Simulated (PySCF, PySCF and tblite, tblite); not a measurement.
# C8H11+: a path driven as rotation about a bond, and NMR exchange

Aim: the barrier and rate of rotation about a bond in C8H11+ (`C=C(C)[C+]1C=CCC1`), and what it does to NMR lines.

Programs: PySCF 2.14.0 with density-fitted response routines of our own, and tblite 0.8.0. All values are computed, except where a source is named. Atoms count from 0 throughout.

## (1) The molecule as given

19 atoms, charge 1, multiplicity 1; geometry from: force field or distance geometry start.

Bonds of the start (Å): C0–C1 1.35, C0–H8 1.08, C0–H9 1.09, C1–C2 1.51, C1–C3 1.44, C2–H10 1.10, C2–H11 1.10, C2–H12 1.08, C3–C4 1.45, C3–C7 1.50, C4–C5 1.34, C4–H13 1.08, C5–C6 1.50, C5–H14 1.08, C6–C7 1.54, C6–H15 1.08, C6–H16 1.10, C7–H17 1.08, C7–H18 1.09.

## (2) GFN2-xTB relaxation, start minimum

What the job is given:

```
{"job": {"xc": "GFN2-xTB", "basis": "xTB", "kind": "relax"}, "charge": 1, "multiplicity": 1}
C      1.841300    -1.602900    -0.639700
C      1.334400    -0.449300    -0.152800
C      2.260300     0.657100     0.293700
C     -0.088200    -0.231800    -0.025600
C     -1.145100    -1.188200     0.246400
C     -2.338500    -0.582900     0.275200
C     -2.222000     0.891600     0.041200
C     -0.709700     1.134100    -0.096600
H      2.906800    -1.763100    -0.736200
H      1.185100    -2.410000    -0.966200
H      2.105200     1.545900    -0.337700
H      2.054400     0.929800     1.335500
H      3.301800     0.378100     0.228300
H     -0.973900    -2.245200     0.379000
H     -3.275000    -1.080600     0.456000
H     -2.763300     1.181200    -0.850800
H     -2.632100     1.455900     0.891800
H     -0.358800     1.775300     0.704200
H     -0.492600     1.614400    -1.053100
```

The run is started by

```bash
$ OMP_NUM_THREADS=1 python ens_run.py task.json out
```

One launch serves the whole session.

What it wrote:

```text
step      E/eV     max force
  0    -605.41040    2.248
  1    -605.48989    0.932
  2    -605.50912    0.309
  3    -605.52798    0.326
  4    -605.53896    0.205
  5    -605.54327    0.217
  6    -605.54892    0.204
  7    -605.55256    0.131
  8    -605.55450    0.107
  9    -605.55566    0.096
 10    -605.55685    0.101
 11    -605.55799    0.081
 12    -605.55892    0.065
 13    -605.55969    0.067
 14    -605.56056    0.081
 15    -605.56168    0.102
 16    -605.56301    0.090
 17    -605.56447    0.090
 18    -605.56589    0.095
 19    -605.56712    0.077
 20    -605.56810    0.070
 21    -605.56892    0.058
 22    -605.56973    0.069
 23    -605.57061    0.078
 24    -605.57157    0.092
 25    -605.57260    0.082
 26    -605.57367    0.074
 27    -605.57480    0.086
 28    -605.57610    0.080
 29    -605.57770    0.096
 30    -605.57964    0.119
 31    -605.58175    0.109
 32    -605.58377    0.096
 33    -605.58561    0.115
 34    -605.58742    0.109
 35    -605.58902    0.091
 36    -605.59007    0.082
 37    -605.59070    0.073
 38    -605.59126    0.067
 39    -605.59205    0.079
 40    -605.59314    0.094
 41    -605.59441    0.106
 42    -605.59565    0.098
 43    -605.59687    0.103
 44    -605.59808    0.101
 45    -605.59906    0.080
 46    -605.59976    0.071
 47    -605.60049    0.065
 48    -605.60139    0.055
 49    -605.60220    0.059
 50    -605.60326    0.058
 51    -605.60414    0.064
 52    -605.60489    0.066
 53    -605.60550    0.073
 54    -605.60598    0.057
 55    -605.60632    0.030
 56    -605.60653    0.026
 57    -605.60667    0.025
 58    -605.60678    0.021
 59    -605.60688    0.020
 60    -605.60698    0.021
 61    -605.60707    0.022
 62    -605.60716    0.025
 63    -605.60723    0.017
 64    -605.60729    0.017
 65    -605.60733    0.014
 66    -605.60736    0.012
 67    -605.60738    0.010
 68    -605.60741    0.009
 69    -605.60742    0.008
 70    -605.60743    0.009
 71    -605.60744    0.010
 72    -605.60746    0.011
 73    -605.60749    0.012
 74    -605.60751    0.011
 75    -605.60754    0.010
 76    -605.60755    0.009
 77    -605.60757    0.011
 78    -605.60759    0.012
 79    -605.60761    0.008
 80    -605.60762    0.006
 81    -605.60763    0.007
 82    -605.60764    0.008
 83    -605.60765    0.007
 84    -605.60765    0.006
 85    -605.60766    0.006
 86    -605.60767    0.009
 87    -605.60768    0.009
 88    -605.60769    0.008
 89    -605.60770    0.007
 90    -605.60771    0.008
 91    -605.60773    0.013
 92    -605.60774    0.013
 93    -605.60776    0.012
 94    -605.60778    0.007
 95    -605.60778    0.005
 96    -605.60779    0.006
 97    -605.60779    0.005
 98    -605.60780    0.006
 99    -605.60781    0.006
100    -605.60781    0.006
101    -605.60782    0.007
102    -605.60782    0.005
103    -605.60782    0.004
104    -605.60783    0.003
105    -605.60783    0.004
106    -605.60783    0.003
107    -605.60783    0.003
108    -605.60783    0.003
109    -605.60784    0.003
110    -605.60784    0.003
```

Relaxing gained 0.197 eV and moved the atoms by 0.38 Å on average (rms).

## (3) Relaxed scan, rotation

What the job is given:

```
{"job": {"xc": "GFN2-xTB", "basis": "xTB", "coordinate": [["t", [0, 1, 3, 4], 0.25], ["t", [0, 1, 3, 7], 0.25], ["t", [2, 1, 3, 4], 0.25], ["t", [2, 1, 3, 7], 0.25]], "kind": "drive"}, "charge": 1, "multiplicity": 1}
C      1.818605    -1.695621    -0.250839
C      1.319190    -0.448010    -0.098642
C      2.224888     0.739226    -0.007248
C     -0.091875    -0.225445    -0.020581
C     -1.122158    -1.184157    -0.080383
C     -2.336701    -0.571855     0.030609
C     -2.199007     0.880641     0.175935
C     -0.691476     1.116055     0.143100
H      2.882192    -1.859015    -0.308959
H      1.199871    -2.573334    -0.321011
H      2.019766     1.445204    -0.810228
H      2.086632     1.259254     0.939149
H      3.264050     0.434714    -0.079305
H     -0.982495    -2.243151    -0.195498
H     -3.289853    -1.073545     0.015870
H     -2.732046     1.405411    -0.623160
H     -2.667341     1.227370     1.102465
H     -0.323209     1.596752     1.054323
H     -0.388835     1.778760    -0.673061
```

What it wrote:

```text
point  coordinate     E/eV
  0    -75.100     -605.59754
  1    -60.400     -605.55802
  2    -45.800     -605.47609
  3    -30.900     -605.36181
  4    -15.600     -605.25362
  5      0.300     -605.21882
  6     15.900     -605.27971
  7     30.900     -605.37370
  8     45.600     -605.45051
  9     60.400     -605.49386
 10     75.300     -605.56630
 11     90.100     -605.57772
```

The highest point is number 5, 8.7 kcal/mol above the first.

## (4) Nudged elastic band, leg 1

The job, as its differences from that of step 3:

```diff
@@ -1,2 +1,2 @@
-{"job": {"xc": "GFN2-xTB", "basis": "xTB", "coordinate": [["t", [0, 1, 3, 4], 0.25], ["t", [0, 1, 3, 7], 0.25], ["t", [2, 1, 3, 4], 0.25], ["t", [2, 1, 3, 7], 0.25]], "kind": "drive"}, "charge": 1, "multiplicity": 1}
+{"job": {"xc": "GFN2-xTB", "basis": "xTB", "kind": "neb"}, "charge": 1, "multiplicity": 1}
 C      1.818605    -1.695621    -0.250839
```

What it wrote:

```text
image   E - E0 / eV
  0       0.0000
  1       0.0608
  2       0.2877
  3       0.3702
  4       0.1705
  5       0.0910
  6       0.0291
```

The highest point is number 3, 8.5 kcal/mol above the first.

## (5) Saddle search, leg 1

What the job is given:

```
{"job": {"xc": "GFN2-xTB", "basis": "xTB", "kind": "saddle"}, "charge": 1, "multiplicity": 1}
C      1.818973    -1.041069    -1.277633
C      1.343614    -0.379868    -0.229828
C      2.207649     0.202481     0.859208
C     -0.074007    -0.147767    -0.020325
C     -0.920162    -0.893150     0.809528
C     -2.194241    -0.396106     0.729824
C     -2.260986     0.774485    -0.147103
C     -0.830079     0.948799    -0.645082
H      2.873542    -1.223433    -1.380921
H      1.178057    -1.460582    -2.032829
H      2.359548     1.264604     0.663141
H      1.742442     0.102063     1.836664
H      3.174652    -0.290486     0.868415
H     -0.614608    -1.750982     1.382377
H     -3.055370    -0.806457     1.231602
H     -2.978484     0.621374    -0.959502
H     -2.641586     1.644365     0.398933
H     -0.391672     1.909488    -0.351811
H     -0.737282     0.922239    -1.734658
```

What it wrote:

```text
step      E/eV     max force
  0    -605.23766   0.0563
  1    -605.23260   0.1096
  2    -605.23473   0.0444
  3    -605.23166   0.0464
  4    -605.22896   0.0808
  5    -605.22517   0.0348
  6    -605.22350   0.0451
  7    -605.22286   0.0291
  8    -605.22282   0.0768
  9    -605.22300   0.0042
lowest wavenumbers (cm-1): -118.1 92.6 110.8 182.0 192.5 308.0
```

Point group C1; 1 imaginary mode, 118i cm⁻¹, carried by C2, C0, C4, C7. Steps downhill from it reached both ends.

## (6) Shieldings, start: PBE/pcSseg-1

What the job is given:

```
{"job": {"kind": "nmr", "xc": "PBE", "basis": "pcSseg-1", "pop": false}, "charge": 1, "multiplicity": 1}
C      1.818605    -1.695621    -0.250839
C      1.319190    -0.448010    -0.098642
C      2.224888     0.739226    -0.007248
C     -0.091875    -0.225445    -0.020581
C     -1.122158    -1.184157    -0.080383
C     -2.336701    -0.571855     0.030609
C     -2.199007     0.880641     0.175935
C     -0.691476     1.116055     0.143100
H      2.882192    -1.859015    -0.308959
H      1.199871    -2.573334    -0.321011
H      2.019766     1.445204    -0.810228
H      2.086632     1.259254     0.939149
H      3.264050     0.434714    -0.079305
H     -0.982495    -2.243151    -0.195498
H     -3.289853    -1.073545     0.015870
H     -2.732046     1.405411    -0.623160
H     -2.667341     1.227370     1.102465
H     -0.323209     1.596752     1.054323
H     -0.388835     1.778760    -0.673061
```

What it wrote:

```text
coarse grid: 15512 points
cycle   1  E = -310.5822032135  dE =  1.054e+00  |g| = 5.126e-01  |ddm| = 4.221e+00
cycle   2  E = -310.4784967691  dE =  1.037e-01  |g| = 7.942e-01  |ddm| = 1.151e+00
cycle   3  E = -310.6240247476  dE = -1.455e-01  |g| = 2.761e-01  |ddm| = 8.226e-01
cycle   4  E = -310.6477977676  dE = -2.377e-02  |g| = 8.203e-02  |ddm| = 3.450e-01
cycle   5  E = -310.6495973772  dE = -1.800e-03  |g| = 2.790e-02  |ddm| = 8.858e-02
cycle   6  E = -310.6497727822  dE = -1.754e-04  |g| = 1.122e-02  |ddm| = 3.863e-02
cycle   7  E = -310.6497993526  dE = -2.657e-05  |g| = 6.484e-03  |ddm| = 1.596e-02
cycle   8  E = -310.6498106970  dE = -1.134e-05  |g| = 7.840e-04  |ddm| = 6.149e-03
cycle   9  E = -310.6498108412  dE = -1.442e-07  |g| = 3.903e-04  |ddm| = 1.283e-03
final grid: 148760 points
cycle  10  E = -310.7165074911  dE = -6.376e-05  |g| = 1.512e-02  |ddm| = 8.187e-02
cycle  11  E = -310.7164518211  dE =  5.567e-05  |g| = 2.093e-02  |ddm| = 3.630e-02
cycle  12  E = -310.7165683159  dE = -1.165e-04  |g| = 1.607e-03  |ddm| = 2.341e-02
cycle  13  E = -310.7165686542  dE = -3.383e-07  |g| = 1.094e-03  |ddm| = 2.556e-03
cycle  14  E = -310.7165689829  dE = -3.287e-07  |g| = 1.739e-04  |ddm| = 1.048e-03
cycle  15  E = -310.7165689884  dE = -5.470e-09  |g| = 1.219e-04  |ddm| = 2.987e-04
cycle  16  E = -310.7165689925  dE = -4.113e-09  |g| = 5.208e-05  |ddm| = 1.599e-04
cycle  17  E = -310.7165689933  dE = -7.997e-10  |g| = 9.824e-06  |ddm| = 5.965e-05
converged SCF energy = -310.7165689933

GIAO shielding tensors (ppm)
atom      isotropic    diamagn.    paramagn.     s11        s22        s33       span
  0 C       13.059     253.859    -240.800    -87.899    -20.088    147.164    235.064
  1 C       28.190     259.644    -231.454    -73.347      0.432    157.487    230.834
  2 C      158.260     248.058     -89.799    146.000    149.147    179.633     33.633
  3 C      -42.239     264.463    -306.702   -137.296   -102.911    113.489    250.785
  4 C       36.640     251.838    -215.198    -41.413      5.149    146.182    187.595
  5 C      -31.179     257.155    -288.333   -144.844    -85.417    136.725    281.570
  6 C      129.911     254.658    -124.747    111.141    136.607    141.983     30.842
  7 C      131.748     251.233    -119.485    117.204    138.321    139.719     22.515
  8 H       23.685      28.532      -4.847     19.671     23.247     28.137      8.466
  9 H       23.581      32.370      -8.790     20.250     22.719     27.774      7.524
 10 H       29.134      29.522      -0.389     25.055     28.528     33.818      8.763
 11 H       29.136      29.527      -0.390     25.061     28.527     33.821      8.759
 12 H       28.846      27.651       1.196     24.553     27.488     34.498      9.945
 13 H       23.378      33.612     -10.234     21.260     22.572     26.302      5.042
 14 H       21.937      29.799      -7.862     17.850     22.281     25.681      7.831
 15 H       27.623      27.440       0.183     22.907     26.257     33.706     10.799
 16 H       27.621      27.437       0.184     22.903     26.260     33.699     10.796
 17 H       27.943      30.765      -2.822     22.306     28.553     32.971     10.665
 18 H       27.942      30.769      -2.827     22.306     28.557     32.963     10.657
```

It took 32 s on 1 thread of INTEL XEON PLATINUM 8581C at 2.30GHz, shared host; peak memory 0.71 GiB.

This run: HOMO -11.42 eV, LUMO -8.86 eV.

## (7) Shieldings, saddle of leg 1: PBE/pcSseg-1

What the job is given:

```
{"job": {"kind": "nmr", "xc": "PBE", "basis": "pcSseg-1", "pop": false}, "charge": 1, "multiplicity": 1}
C      1.833852    -1.172112    -1.194030
C      1.342736    -0.410468    -0.228739
C      2.188173     0.290135     0.806039
C     -0.078999    -0.168283    -0.045321
C     -0.951533    -0.959835     0.710940
C     -2.207566    -0.413288     0.685823
C     -2.241408     0.816958    -0.106455
C     -0.807441     0.983587    -0.600226
H      2.893254    -1.330221    -1.287405
H      1.204368    -1.658486    -1.918693
H      2.140716     1.369555     0.670040
H      1.844052     0.057283     1.812058
H      3.219400    -0.032630     0.701316
H     -0.665211    -1.862901     1.220539
H     -3.074853    -0.823009     1.177629
H     -2.968616     0.736386    -0.921314
H     -2.593184     1.661501     0.495599
H     -0.351022     1.927105    -0.285305
H     -0.726719     0.988722    -1.692496
```

What it wrote:

```text
coarse grid: 15512 points
cycle   1  E = -310.5495608408  dE =  1.084e+00  |g| = 5.589e-01  |ddm| = 4.067e+00
cycle   2  E = -309.6173805408  dE =  9.322e-01  |g| = 1.445e+00  |ddm| = 2.230e+00
cycle   3  E = -310.5286953606  dE = -9.113e-01  |g| = 5.894e-01  |ddm| = 2.131e+00
cycle   4  E = -310.6214432479  dE = -9.275e-02  |g| = 1.829e-01  |ddm| = 6.022e-01
cycle   5  E = -310.6197817959  dE =  1.661e-03  |g| = 1.880e-01  |ddm| = 2.672e-01
cycle   6  E = -310.6304264514  dE = -1.064e-02  |g| = 5.241e-02  |ddm| = 2.346e-01
cycle   7  E = -310.6309682717  dE = -5.418e-04  |g| = 2.678e-02  |ddm| = 7.961e-02
cycle   8  E = -310.6311604697  dE = -1.922e-04  |g| = 6.138e-03  |ddm| = 2.804e-02
cycle   9  E = -310.6311681549  dE = -7.685e-06  |g| = 3.071e-03  |ddm| = 7.601e-03
final grid: 148760 points
cycle  10  E = -310.6983643020  dE = -3.561e-05  |g| = 1.703e-02  |ddm| = 5.624e-02
cycle  11  E = -310.6982416679  dE =  1.226e-04  |g| = 2.727e-02  |ddm| = 4.086e-02
cycle  12  E = -310.6984328438  dE = -1.912e-04  |g| = 6.250e-03  |ddm| = 2.825e-02
cycle  13  E = -310.6984428921  dE = -1.005e-05  |g| = 1.051e-03  |ddm| = 5.673e-03
cycle  14  E = -310.6984430994  dE = -2.073e-07  |g| = 5.525e-04  |ddm| = 1.308e-03
cycle  15  E = -310.6984431862  dE = -8.680e-08  |g| = 1.113e-04  |ddm| = 6.073e-04
cycle  16  E = -310.6984431894  dE = -3.224e-09  |g| = 3.640e-05  |ddm| = 1.204e-04
cycle  17  E = -310.6984431898  dE = -3.220e-10  |g| = 8.275e-06  |ddm| = 4.436e-05
converged SCF energy = -310.6984431898

GIAO shielding tensors (ppm)
atom      isotropic    diamagn.    paramagn.     s11        s22        s33       span
  0 C       61.783     249.806    -188.024    -17.240     43.514    159.075    176.314
  1 C       26.506     262.356    -235.850    -78.769     42.662    115.623    194.392
  2 C      146.130     246.127     -99.998    115.588    141.633    181.169     65.581
  3 C      -88.476     263.750    -352.226   -215.706   -165.227    115.506    331.212
  4 C       28.200     250.719    -222.519    -46.440     -5.462    136.503    182.944
  5 C      -48.483     257.945    -306.427   -178.303   -104.770    137.625    315.927
  6 C      125.836     256.022    -130.186    106.197    133.118    138.192     31.995
  7 C      122.104     251.640    -129.536     95.164    134.461    136.688     41.524
  8 H       25.683      28.979      -3.296     23.161     24.954     28.936      5.775
  9 H       26.393      31.468      -5.075     23.492     25.459     30.227      6.734
 10 H       29.157      28.830       0.327     25.069     28.314     34.088      9.019
 11 H       29.165      29.168      -0.003     25.650     28.176     33.668      8.017
 12 H       28.371      27.891       0.480     25.424     26.331     33.357      7.933
 13 H       23.615      32.831      -9.216     21.395     22.660     26.790      5.395
 14 H       21.128      29.683      -8.555     15.636     22.302     25.445      9.809
 15 H       27.447      27.240       0.208     22.821     25.918     33.603     10.782
 16 H       27.452      27.517      -0.065     22.900     26.004     33.453     10.553
 17 H       27.338      30.397      -3.059     22.587     27.536     31.893      9.306
 18 H       27.608      30.157      -2.549     22.768     27.660     32.395      9.627
```

Wall time 32 s (1 thread of INTEL XEON PLATINUM 8581C at 2.30GHz, shared host); peak memory 0.72 GiB.

Key values: HOMO -10.67 eV, LUMO -9.09 eV.

## (8) Shieldings, end: PBE/pcSseg-1

What the job is given:

```
{"job": {"kind": "nmr", "xc": "PBE", "basis": "pcSseg-1", "pop": false}, "charge": 1, "multiplicity": 1}
C      1.934428    -0.059540    -1.375804
C      1.351842    -0.219145    -0.166036
C      2.153527    -0.638753     1.026737
C     -0.050249     0.010566     0.005972
C     -0.747649    -0.128722     1.221053
C     -2.069226     0.164630     1.041383
C     -2.355203     0.531874    -0.347330
C     -1.001932     0.430890    -1.050754
H      2.990033    -0.231335    -1.505358
H      1.391191     0.239612    -2.256196
H      2.099255     0.114634     1.810322
H      1.778768    -1.577436     1.430458
H      3.195730    -0.775688     0.756370
H     -0.303966    -0.423483     2.154513
H     -2.823934     0.136163     1.809819
H     -3.112780    -0.130706    -0.778115
H     -2.793742     1.533402    -0.403997
H     -0.702674     1.384146    -1.493647
H     -1.023395    -0.290429    -1.871492
```

What it wrote:

```text
coarse grid: 15512 points
cycle   1  E = -310.5803247066  dE =  1.047e+00  |g| = 5.133e-01  |ddm| = 4.215e+00
cycle   2  E = -310.4619358862  dE =  1.184e-01  |g| = 8.175e-01  |ddm| = 1.168e+00
cycle   3  E = -310.6158992960  dE = -1.540e-01  |g| = 3.073e-01  |ddm| = 8.905e-01
cycle   4  E = -310.6464484725  dE = -3.055e-02  |g| = 8.084e-02  |ddm| = 3.713e-01
cycle   5  E = -310.6480453011  dE = -1.597e-03  |g| = 3.162e-02  |ddm| = 9.369e-02
cycle   6  E = -310.6482871468  dE = -2.418e-04  |g| = 7.936e-03  |ddm| = 3.547e-02
cycle   7  E = -310.6482944154  dE = -7.269e-06  |g| = 6.007e-03  |ddm| = 1.260e-02
cycle   8  E = -310.6483044600  dE = -1.004e-05  |g| = 1.003e-03  |ddm| = 5.854e-03
cycle   9  E = -310.6483047095  dE = -2.495e-07  |g| = 3.641e-04  |ddm| = 1.476e-03
final grid: 148760 points
cycle  10  E = -310.7161874004  dE = -8.590e-05  |g| = 1.529e-02  |ddm| = 8.666e-02
cycle  11  E = -310.7161299496  dE =  5.745e-05  |g| = 2.117e-02  |ddm| = 3.654e-02
cycle  12  E = -310.7162492698  dE = -1.193e-04  |g| = 2.066e-03  |ddm| = 2.375e-02
cycle  13  E = -310.7162499869  dE = -7.172e-07  |g| = 1.294e-03  |ddm| = 3.221e-03
cycle  14  E = -310.7162504514  dE = -4.645e-07  |g| = 1.534e-04  |ddm| = 1.156e-03
cycle  15  E = -310.7162504499  dE =  1.459e-09  |g| = 1.778e-04  |ddm| = 3.637e-04
cycle  16  E = -310.7162504607  dE = -1.080e-08  |g| = 2.512e-05  |ddm| = 1.859e-04
cycle  17  E = -310.7162504609  dE = -1.369e-10  |g| = 9.009e-06  |ddm| = 2.654e-05
converged SCF energy = -310.7162504609

GIAO shielding tensors (ppm)
atom      isotropic    diamagn.    paramagn.     s11        s22        s33       span
  0 C       11.067     254.895    -243.828    -93.390    -19.521    146.113    239.503
  1 C       28.488     259.848    -231.360    -68.321     -2.716    156.500    224.821
  2 C      158.840     247.440     -88.600    145.192    149.273    182.056     36.864
  3 C      -40.754     264.664    -305.418   -133.538   -101.149    112.425    245.963
  4 C       33.529     251.747    -218.218    -43.645      1.586    142.647    186.292
  5 C      -37.913     256.880    -294.793   -156.642    -93.903    136.805    293.447
  6 C      129.460     255.029    -125.568    110.976    135.652    141.753     30.777
  7 C      137.396     251.482    -114.086    123.245    139.916    149.027     25.783
  8 H       23.821      28.755      -4.933     20.133     23.501     27.829      7.696
  9 H       23.543      32.468      -8.925     19.616     22.856     28.157      8.541
 10 H       28.969      29.329      -0.360     25.117     27.754     34.036      8.919
 11 H       28.967      29.325      -0.358     25.118     27.743     34.040      8.922
 12 H       28.925      27.461       1.464     24.695     27.804     34.277      9.583
 13 H       23.657      33.457      -9.800     21.539     21.873     27.558      6.019
 14 H       21.644      29.892      -8.248     17.103     22.302     25.528      8.425
 15 H       27.600      27.351       0.249     22.983     26.189     33.628     10.645
 16 H       27.600      27.344       0.256     22.984     26.188     33.628     10.644
 17 H       27.774      30.778      -3.004     22.380     27.824     33.118     10.738
 18 H       27.770      30.783      -3.013     22.375     27.822     33.111     10.736
```

Wall time 32 s (1 thread of INTEL XEON PLATINUM 8581C at 2.30GHz, shared host); peak memory 0.72 GiB.

This run: HOMO -11.45 eV, LUMO -8.96 eV.

[end of part 1 of 2]

Hardware for the timed runs behind this: one thread of Intel Xeon Platinum 8581C. The machines were shared with other jobs.
